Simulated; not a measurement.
# SiC (3C silicon carbide), Si107C111 defect cell: relaxing cell and atoms, relaxing the atoms and phonons, part 2 of 3

Aim: for SiC (3C silicon carbide), Si107C111 defect cell, 3 runs in a chain (relaxing cell and atoms, relaxing the atoms and phonons).

DFT LDA, scalar-relativistic, plane waves, PAW. The steps go on from the part before.

### 3 Relaxing the atoms: Si107C111 defect cell

It takes the final geometry of step 2: a supercell is built; atom 1 becomes C; 1 atom is moved; C, C added.

Contents of input.yaml:

```yaml
crystal:
  lattice:
    - [12.9870600875, 0.0, 0.0]
    - [0.0, 12.9870600875, 0.0]
    - [0.0, 0.0, 12.9870600875]
  atoms:
    - { symbol: C, position: [0.0, 0.0577497906, 0.0] }
    - { symbol: Si, position: [0.0, 0.0, 0.3333333333] }
    - { symbol: Si, position: [0.0, 0.0, 0.6666666667] }
    - { symbol: Si, position: [0.0, 0.3333333333, 0.0] }
    - { symbol: Si, position: [0.0, 0.3333333333, 0.3333333333] }
    - { symbol: Si, position: [0.0, 0.3333333333, 0.6666666667] }
    - { symbol: Si, position: [0.0, 0.6666666667, 0.0] }
    - { symbol: Si, position: [0.0, 0.6666666667, 0.3333333333] }
    - { symbol: Si, position: [0.0, 0.6666666667, 0.6666666667] }
    - { symbol: Si, position: [0.3333333333, 0.0, 0.0] }
    - { symbol: Si, position: [0.3333333333, 0.0, 0.3333333333] }
    - { symbol: Si, position: [0.3333333333, 0.0, 0.6666666667] }
    - { symbol: Si, position: [0.3333333333, 0.3333333333, 0.0] }
    - { symbol: Si, position: [0.3333333333, 0.3333333333, 0.3333333333] }
    - { symbol: Si, position: [0.3333333333, 0.3333333333, 0.6666666667] }
    - { symbol: Si, position: [0.3333333333, 0.6666666667, 0.0] }
    - { symbol: Si, position: [0.3333333333, 0.6666666667, 0.3333333333] }
    - { symbol: Si, position: [0.3333333333, 0.6666666667, 0.6666666667] }
    - { symbol: Si, position: [0.6666666667, 0.0, 0.0] }
    - { symbol: Si, position: [0.6666666667, 0.0, 0.3333333333] }
    - { symbol: Si, position: [0.6666666667, 0.0, 0.6666666667] }
    - { symbol: Si, position: [0.6666666667, 0.3333333333, 0.0] }
    - { symbol: Si, position: [0.6666666667, 0.3333333333, 0.3333333333] }
    - { symbol: Si, position: [0.6666666667, 0.3333333333, 0.6666666667] }
    - { symbol: Si, position: [0.6666666667, 0.6666666667, 0.0] }
    - { symbol: Si, position: [0.6666666667, 0.6666666667, 0.3333333333] }
    - { symbol: Si, position: [0.6666666667, 0.6666666667, 0.6666666667] }
    - { symbol: Si, position: [0.0, 0.1666666667, 0.1666666667] }
    - { symbol: Si, position: [0.0, 0.1666666667, 0.5] }
    - { symbol: Si, position: [0.0, 0.1666666667, 0.8333333333] }
    - { symbol: Si, position: [0.0, 0.5, 0.1666666667] }
    - { symbol: Si, position: [0.0, 0.5, 0.5] }
    - { symbol: Si, position: [0.0, 0.5, 0.8333333333] }
    - { symbol: Si, position: [0.0, 0.8333333333, 0.1666666667] }
    - { symbol: Si, position: [0.0, 0.8333333333, 0.5] }
    - { symbol: Si, position: [0.0, 0.8333333333, 0.8333333333] }
    - { symbol: Si, position: [0.3333333333, 0.1666666667, 0.1666666667] }
    - { symbol: Si, position: [0.3333333333, 0.1666666667, 0.5] }
    - { symbol: Si, position: [0.3333333333, 0.1666666667, 0.8333333333] }
    - { symbol: Si, position: [0.3333333333, 0.5, 0.1666666667] }
    - { symbol: Si, position: [0.3333333333, 0.5, 0.5] }
    - { symbol: Si, position: [0.3333333333, 0.5, 0.8333333333] }
    - { symbol: Si, position: [0.3333333333, 0.8333333333, 0.1666666667] }
    - { symbol: Si, position: [0.3333333333, 0.8333333333, 0.5] }
    - { symbol: Si, position: [0.3333333333, 0.8333333333, 0.8333333333] }
    - { symbol: Si, position: [0.6666666667, 0.1666666667, 0.1666666667] }
    - { symbol: Si, position: [0.6666666667, 0.1666666667, 0.5] }
    - { symbol: Si, position: [0.6666666667, 0.1666666667, 0.8333333333] }
    - { symbol: Si, position: [0.6666666667, 0.5, 0.1666666667] }
    - { symbol: Si, position: [0.6666666667, 0.5, 0.5] }
    - { symbol: Si, position: [0.6666666667, 0.5, 0.8333333333] }
    - { symbol: Si, position: [0.6666666667, 0.8333333333, 0.1666666667] }
    - { symbol: Si, position: [0.6666666667, 0.8333333333, 0.5] }
    - { symbol: Si, position: [0.6666666667, 0.8333333333, 0.8333333333] }
    - { symbol: Si, position: [0.1666666667, 0.0, 0.1666666667] }
    - { symbol: Si, position: [0.1666666667, 0.0, 0.5] }
    - { symbol: Si, position: [0.1666666667, 0.0, 0.8333333333] }
    - { symbol: Si, position: [0.1666666667, 0.3333333333, 0.1666666667] }
    - { symbol: Si, position: [0.1666666667, 0.3333333333, 0.5] }
    - { symbol: Si, position: [0.1666666667, 0.3333333333, 0.8333333333] }
    - { symbol: Si, position: [0.1666666667, 0.6666666667, 0.1666666667] }
    - { symbol: Si, position: [0.1666666667, 0.6666666667, 0.5] }
    - { symbol: Si, position: [0.1666666667, 0.6666666667, 0.8333333333] }
    - { symbol: Si, position: [0.5, 0.0, 0.1666666667] }
    - { symbol: Si, position: [0.5, 0.0, 0.5] }
    - { symbol: Si, position: [0.5, 0.0, 0.8333333333] }
    - { symbol: Si, position: [0.5, 0.3333333333, 0.1666666667] }
    - { symbol: Si, position: [0.5, 0.3333333333, 0.5] }
    - { symbol: Si, position: [0.5, 0.3333333333, 0.8333333333] }
    - { symbol: Si, position: [0.5, 0.6666666667, 0.1666666667] }
    - { symbol: Si, position: [0.5, 0.6666666667, 0.5] }
    - { symbol: Si, position: [0.5, 0.6666666667, 0.8333333333] }
    - { symbol: Si, position: [0.8333333333, 0.0, 0.1666666667] }
    - { symbol: Si, position: [0.8333333333, 0.0, 0.5] }
    - { symbol: Si, position: [0.8333333333, 0.0, 0.8333333333] }
    - { symbol: Si, position: [0.8333333333, 0.3333333333, 0.1666666667] }
    - { symbol: Si, position: [0.8333333333, 0.3333333333, 0.5] }
    - { symbol: Si, position: [0.8333333333, 0.3333333333, 0.8333333333] }
    - { symbol: Si, position: [0.8333333333, 0.6666666667, 0.1666666667] }
    - { symbol: Si, position: [0.8333333333, 0.6666666667, 0.5] }
    - { symbol: Si, position: [0.8333333333, 0.6666666667, 0.8333333333] }
    - { symbol: Si, position: [0.1666666667, 0.1666666667, 0.0] }
    - { symbol: Si, position: [0.1666666667, 0.1666666667, 0.3333333333] }
    - { symbol: Si, position: [0.1666666667, 0.1666666667, 0.6666666667] }
    - { symbol: Si, position: [0.1666666667, 0.5, 0.0] }
    - { symbol: Si, position: [0.1666666667, 0.5, 0.3333333333] }
    - { symbol: Si, position: [0.1666666667, 0.5, 0.6666666667] }
    - { symbol: Si, position: [0.1666666667, 0.8333333333, 0.0] }
    - { symbol: Si, position: [0.1666666667, 0.8333333333, 0.3333333333] }
    - { symbol: Si, position: [0.1666666667, 0.8333333333, 0.6666666667] }
    - { symbol: Si, position: [0.5, 0.1666666667, 0.0] }
    - { symbol: Si, position: [0.5, 0.1666666667, 0.3333333333] }
    - { symbol: Si, position: [0.5, 0.1666666667, 0.6666666667] }
    - { symbol: Si, position: [0.5, 0.5, 0.0] }
    - { symbol: Si, position: [0.5, 0.5, 0.3333333333] }
    - { symbol: Si, position: [0.5, 0.5, 0.6666666667] }
    - { symbol: Si, position: [0.5, 0.8333333333, 0.0] }
    - { symbol: Si, position: [0.5, 0.8333333333, 0.3333333333] }
    - { symbol: Si, position: [0.5, 0.8333333333, 0.6666666667] }
    - { symbol: Si, position: [0.8333333333, 0.1666666667, 0.0] }
    - { symbol: Si, position: [0.8333333333, 0.1666666667, 0.3333333333] }
    - { symbol: Si, position: [0.8333333333, 0.1666666667, 0.6666666667] }
    - { symbol: Si, position: [0.8333333333, 0.5, 0.0] }
    - { symbol: Si, position: [0.8333333333, 0.5, 0.3333333333] }
    - { symbol: Si, position: [0.8333333333, 0.5, 0.6666666667] }
    - { symbol: Si, position: [0.8333333333, 0.8333333333, 0.0] }
    - { symbol: Si, position: [0.8333333333, 0.8333333333, 0.3333333333] }
    - { symbol: Si, position: [0.8333333333, 0.8333333333, 0.6666666667] }
    - { symbol: C, position: [0.0833333333, 0.0833333333, 0.0833333333] }
    - { symbol: C, position: [0.0833333333, 0.0833333333, 0.4166666667] }
    - { symbol: C, position: [0.0833333333, 0.0833333333, 0.75] }
    - { symbol: C, position: [0.0833333333, 0.4166666667, 0.0833333333] }
    - { symbol: C, position: [0.0833333333, 0.4166666667, 0.4166666667] }
    - { symbol: C, position: [0.0833333333, 0.4166666667, 0.75] }
    - { symbol: C, position: [0.0833333333, 0.75, 0.0833333333] }
    - { symbol: C, position: [0.0833333333, 0.75, 0.4166666667] }
    - { symbol: C, position: [0.0833333333, 0.75, 0.75] }
    - { symbol: C, position: [0.4166666667, 0.0833333333, 0.0833333333] }
    - { symbol: C, position: [0.4166666667, 0.0833333333, 0.4166666667] }
    - { symbol: C, position: [0.4166666667, 0.0833333333, 0.75] }
    - { symbol: C, position: [0.4166666667, 0.4166666667, 0.0833333333] }
    - { symbol: C, position: [0.4166666667, 0.4166666667, 0.4166666667] }
    - { symbol: C, position: [0.4166666667, 0.4166666667, 0.75] }
    - { symbol: C, position: [0.4166666667, 0.75, 0.0833333333] }
    - { symbol: C, position: [0.4166666667, 0.75, 0.4166666667] }
    - { symbol: C, position: [0.4166666667, 0.75, 0.75] }
    - { symbol: C, position: [0.75, 0.0833333333, 0.0833333333] }
    - { symbol: C, position: [0.75, 0.0833333333, 0.4166666667] }
    - { symbol: C, position: [0.75, 0.0833333333, 0.75] }
    - { symbol: C, position: [0.75, 0.4166666667, 0.0833333333] }
    - { symbol: C, position: [0.75, 0.4166666667, 0.4166666667] }
    - { symbol: C, position: [0.75, 0.4166666667, 0.75] }
    - { symbol: C, position: [0.75, 0.75, 0.0833333333] }
    - { symbol: C, position: [0.75, 0.75, 0.4166666667] }
    - { symbol: C, position: [0.75, 0.75, 0.75] }
    - { symbol: C, position: [0.0833333333, 0.25, 0.25] }
    - { symbol: C, position: [0.0833333333, 0.25, 0.5833333333] }
    - { symbol: C, position: [0.0833333333, 0.25, 0.9166666667] }
    - { symbol: C, position: [0.0833333333, 0.5833333333, 0.25] }
    - { symbol: C, position: [0.0833333333, 0.5833333333, 0.5833333333] }
    - { symbol: C, position: [0.0833333333, 0.5833333333, 0.9166666667] }
    - { symbol: C, position: [0.0833333333, 0.9166666667, 0.25] }
    - { symbol: C, position: [0.0833333333, 0.9166666667, 0.5833333333] }
    - { symbol: C, position: [0.0833333333, 0.9166666667, 0.9166666667] }
    - { symbol: C, position: [0.4166666667, 0.25, 0.25] }
    - { symbol: C, position: [0.4166666667, 0.25, 0.5833333333] }
    - { symbol: C, position: [0.4166666667, 0.25, 0.9166666667] }
    - { symbol: C, position: [0.4166666667, 0.5833333333, 0.25] }
    - { symbol: C, position: [0.4166666667, 0.5833333333, 0.5833333333] }
    - { symbol: C, position: [0.4166666667, 0.5833333333, 0.9166666667] }
    - { symbol: C, position: [0.4166666667, 0.9166666667, 0.25] }
    - { symbol: C, position: [0.4166666667, 0.9166666667, 0.5833333333] }
    - { symbol: C, position: [0.4166666667, 0.9166666667, 0.9166666667] }
    - { symbol: C, position: [0.75, 0.25, 0.25] }
    - { symbol: C, position: [0.75, 0.25, 0.5833333333] }
    - { symbol: C, position: [0.75, 0.25, 0.9166666667] }
    - { symbol: C, position: [0.75, 0.5833333333, 0.25] }
    - { symbol: C, position: [0.75, 0.5833333333, 0.5833333333] }
    - { symbol: C, position: [0.75, 0.5833333333, 0.9166666667] }
    - { symbol: C, position: [0.75, 0.9166666667, 0.25] }
    - { symbol: C, position: [0.75, 0.9166666667, 0.5833333333] }
    - { symbol: C, position: [0.75, 0.9166666667, 0.9166666667] }
    - { symbol: C, position: [0.25, 0.0833333333, 0.25] }
    - { symbol: C, position: [0.25, 0.0833333333, 0.5833333333] }
    - { symbol: C, position: [0.25, 0.0833333333, 0.9166666667] }
    - { symbol: C, position: [0.25, 0.4166666667, 0.25] }
    - { symbol: C, position: [0.25, 0.4166666667, 0.5833333333] }
    - { symbol: C, position: [0.25, 0.4166666667, 0.9166666667] }
    - { symbol: C, position: [0.25, 0.75, 0.25] }
    - { symbol: C, position: [0.25, 0.75, 0.5833333333] }
    - { symbol: C, position: [0.25, 0.75, 0.9166666667] }
    - { symbol: C, position: [0.5833333333, 0.0833333333, 0.25] }
    - { symbol: C, position: [0.5833333333, 0.0833333333, 0.5833333333] }
    - { symbol: C, position: [0.5833333333, 0.0833333333, 0.9166666667] }
    - { symbol: C, position: [0.5833333333, 0.4166666667, 0.25] }
    - { symbol: C, position: [0.5833333333, 0.4166666667, 0.5833333333] }
    - { symbol: C, position: [0.5833333333, 0.4166666667, 0.9166666667] }
    - { symbol: C, position: [0.5833333333, 0.75, 0.25] }
    - { symbol: C, position: [0.5833333333, 0.75, 0.5833333333] }
    - { symbol: C, position: [0.5833333333, 0.75, 0.9166666667] }
    - { symbol: C, position: [0.9166666667, 0.0833333333, 0.25] }
    - { symbol: C, position: [0.9166666667, 0.0833333333, 0.5833333333] }
    - { symbol: C, position: [0.9166666667, 0.0833333333, 0.9166666667] }
    - { symbol: C, position: [0.9166666667, 0.4166666667, 0.25] }
    - { symbol: C, position: [0.9166666667, 0.4166666667, 0.5833333333] }
    - { symbol: C, position: [0.9166666667, 0.4166666667, 0.9166666667] }
    - { symbol: C, position: [0.9166666667, 0.75, 0.25] }
    - { symbol: C, position: [0.9166666667, 0.75, 0.5833333333] }
    - { symbol: C, position: [0.9166666667, 0.75, 0.9166666667] }
    - { symbol: C, position: [0.25, 0.25, 0.0833333333] }
    - { symbol: C, position: [0.25, 0.25, 0.4166666667] }
    - { symbol: C, position: [0.25, 0.25, 0.75] }
    - { symbol: C, position: [0.25, 0.5833333333, 0.0833333333] }
    - { symbol: C, position: [0.25, 0.5833333333, 0.4166666667] }
    - { symbol: C, position: [0.25, 0.5833333333, 0.75] }
    - { symbol: C, position: [0.25, 0.9166666667, 0.0833333333] }
    - { symbol: C, position: [0.25, 0.9166666667, 0.4166666667] }
    - { symbol: C, position: [0.25, 0.9166666667, 0.75] }
    - { symbol: C, position: [0.5833333333, 0.25, 0.0833333333] }
    - { symbol: C, position: [0.5833333333, 0.25, 0.4166666667] }
    - { symbol: C, position: [0.5833333333, 0.25, 0.75] }
    - { symbol: C, position: [0.5833333333, 0.5833333333, 0.0833333333] }
    - { symbol: C, position: [0.5833333333, 0.5833333333, 0.4166666667] }
    - { symbol: C, position: [0.5833333333, 0.5833333333, 0.75] }
    - { symbol: C, position: [0.5833333333, 0.9166666667, 0.0833333333] }
    - { symbol: C, position: [0.5833333333, 0.9166666667, 0.4166666667] }
    - { symbol: C, position: [0.5833333333, 0.9166666667, 0.75] }
    - { symbol: C, position: [0.9166666667, 0.25, 0.0833333333] }
    - { symbol: C, position: [0.9166666667, 0.25, 0.4166666667] }
    - { symbol: C, position: [0.9166666667, 0.25, 0.75] }
    - { symbol: C, position: [0.9166666667, 0.5833333333, 0.0833333333] }
    - { symbol: C, position: [0.9166666667, 0.5833333333, 0.4166666667] }
    - { symbol: C, position: [0.9166666667, 0.5833333333, 0.75] }
    - { symbol: C, position: [0.9166666667, 0.9166666667, 0.0833333333] }
    - { symbol: C, position: [0.9166666667, 0.9166666667, 0.4166666667] }
    - { symbol: C, position: [0.9166666667, 0.9166666667, 0.75] }
    - { symbol: C, position: [0.0356797, -0.03440367, -0.0356797] }
    - { symbol: C, position: [-0.0356797, -0.03440367, 0.0356797] }
scf:
  occupations: { method: fixed }
output:
  forces: true
  stress: false
  eigenvalues: true
hamiltonian:
  xc: lda
kpoints:
  mp_grid: { grid: [1, 1, 1] }
basis:
  ecutwfc: 500
relax:
  f_tol: 0.005
  max_steps: 80
```

Command:

```sh
> dft run input.yaml --threads 8 --pin off --max-ram 20480MiB --backend cpu --events-out ev --progress --plain --runs-dir out
```

The program printed (excerpt; [...] marks lines left out):

```text
Warning: RAYON_NUM_THREADS=8 ignored (pool sized by the plan → 8); use --threads N
[...]
Pseudopotentials: kind: paw
Pseudopotential: C, paw, valence charge 4, recommended cutoff 420 eV (normal), C.paw
Pseudopotential: Si, paw, valence charge 4, recommended cutoff 420 eV (normal), Si.paw
Functional definition: SPW92
[...]
Crystal: 218 atoms, lattice volume = 2190.446 Å³
Basis set: ecut = 500 eV, 55515 PW (Γ)
[...]
    - { symbol: C, position: [0.9166447296684598, 0.5834083922844223, 0.7495775918947644] }
    - { symbol: C, position: [0.8982745391488838, 0.9008821123466964, 0.10172546085111639] }
    - { symbol: C, position: [0.9162886704487286, 0.9168275736610614, 0.41663563790524566] }
    - { symbol: C, position: [0.9192052934788623, 0.9171379418971549, 0.7524640812920305] }
    - { symbol: C, position: [0.03512354868214656, -0.04938206453041615, -0.03512354868214656] }
    - { symbol: C, position: [-0.03512354868214656, -0.04938206453041615, 0.03512354868214656] }
```

It took 6.4 min on 8 threads of Arm Neoverse V1, shared host; peak memory 4.1 GiB.

Step by step:

| step | E - E(step 1) (eV/cell) | largest force component (eV/Å) |
| --- | --- | --- |
| 1 | 0.0000 | 19.2613 |
| 2 | -8.2364 | 4.3705 |
| 3 | -9.7653 | 1.6815 |
| 4 | -10.0625 | 1.2900 |
| 5 | -10.1247 | 0.4252 |
| 6 | -10.1296 | 0.1390 |
| 7 | -10.1301 | 0.0068 |
| 8 | -10.1301 | 0.0068 |
| 9 | -10.1301 | 0.0033 |

Step 1 is the start.

(Part 2 of 3 ends here.)
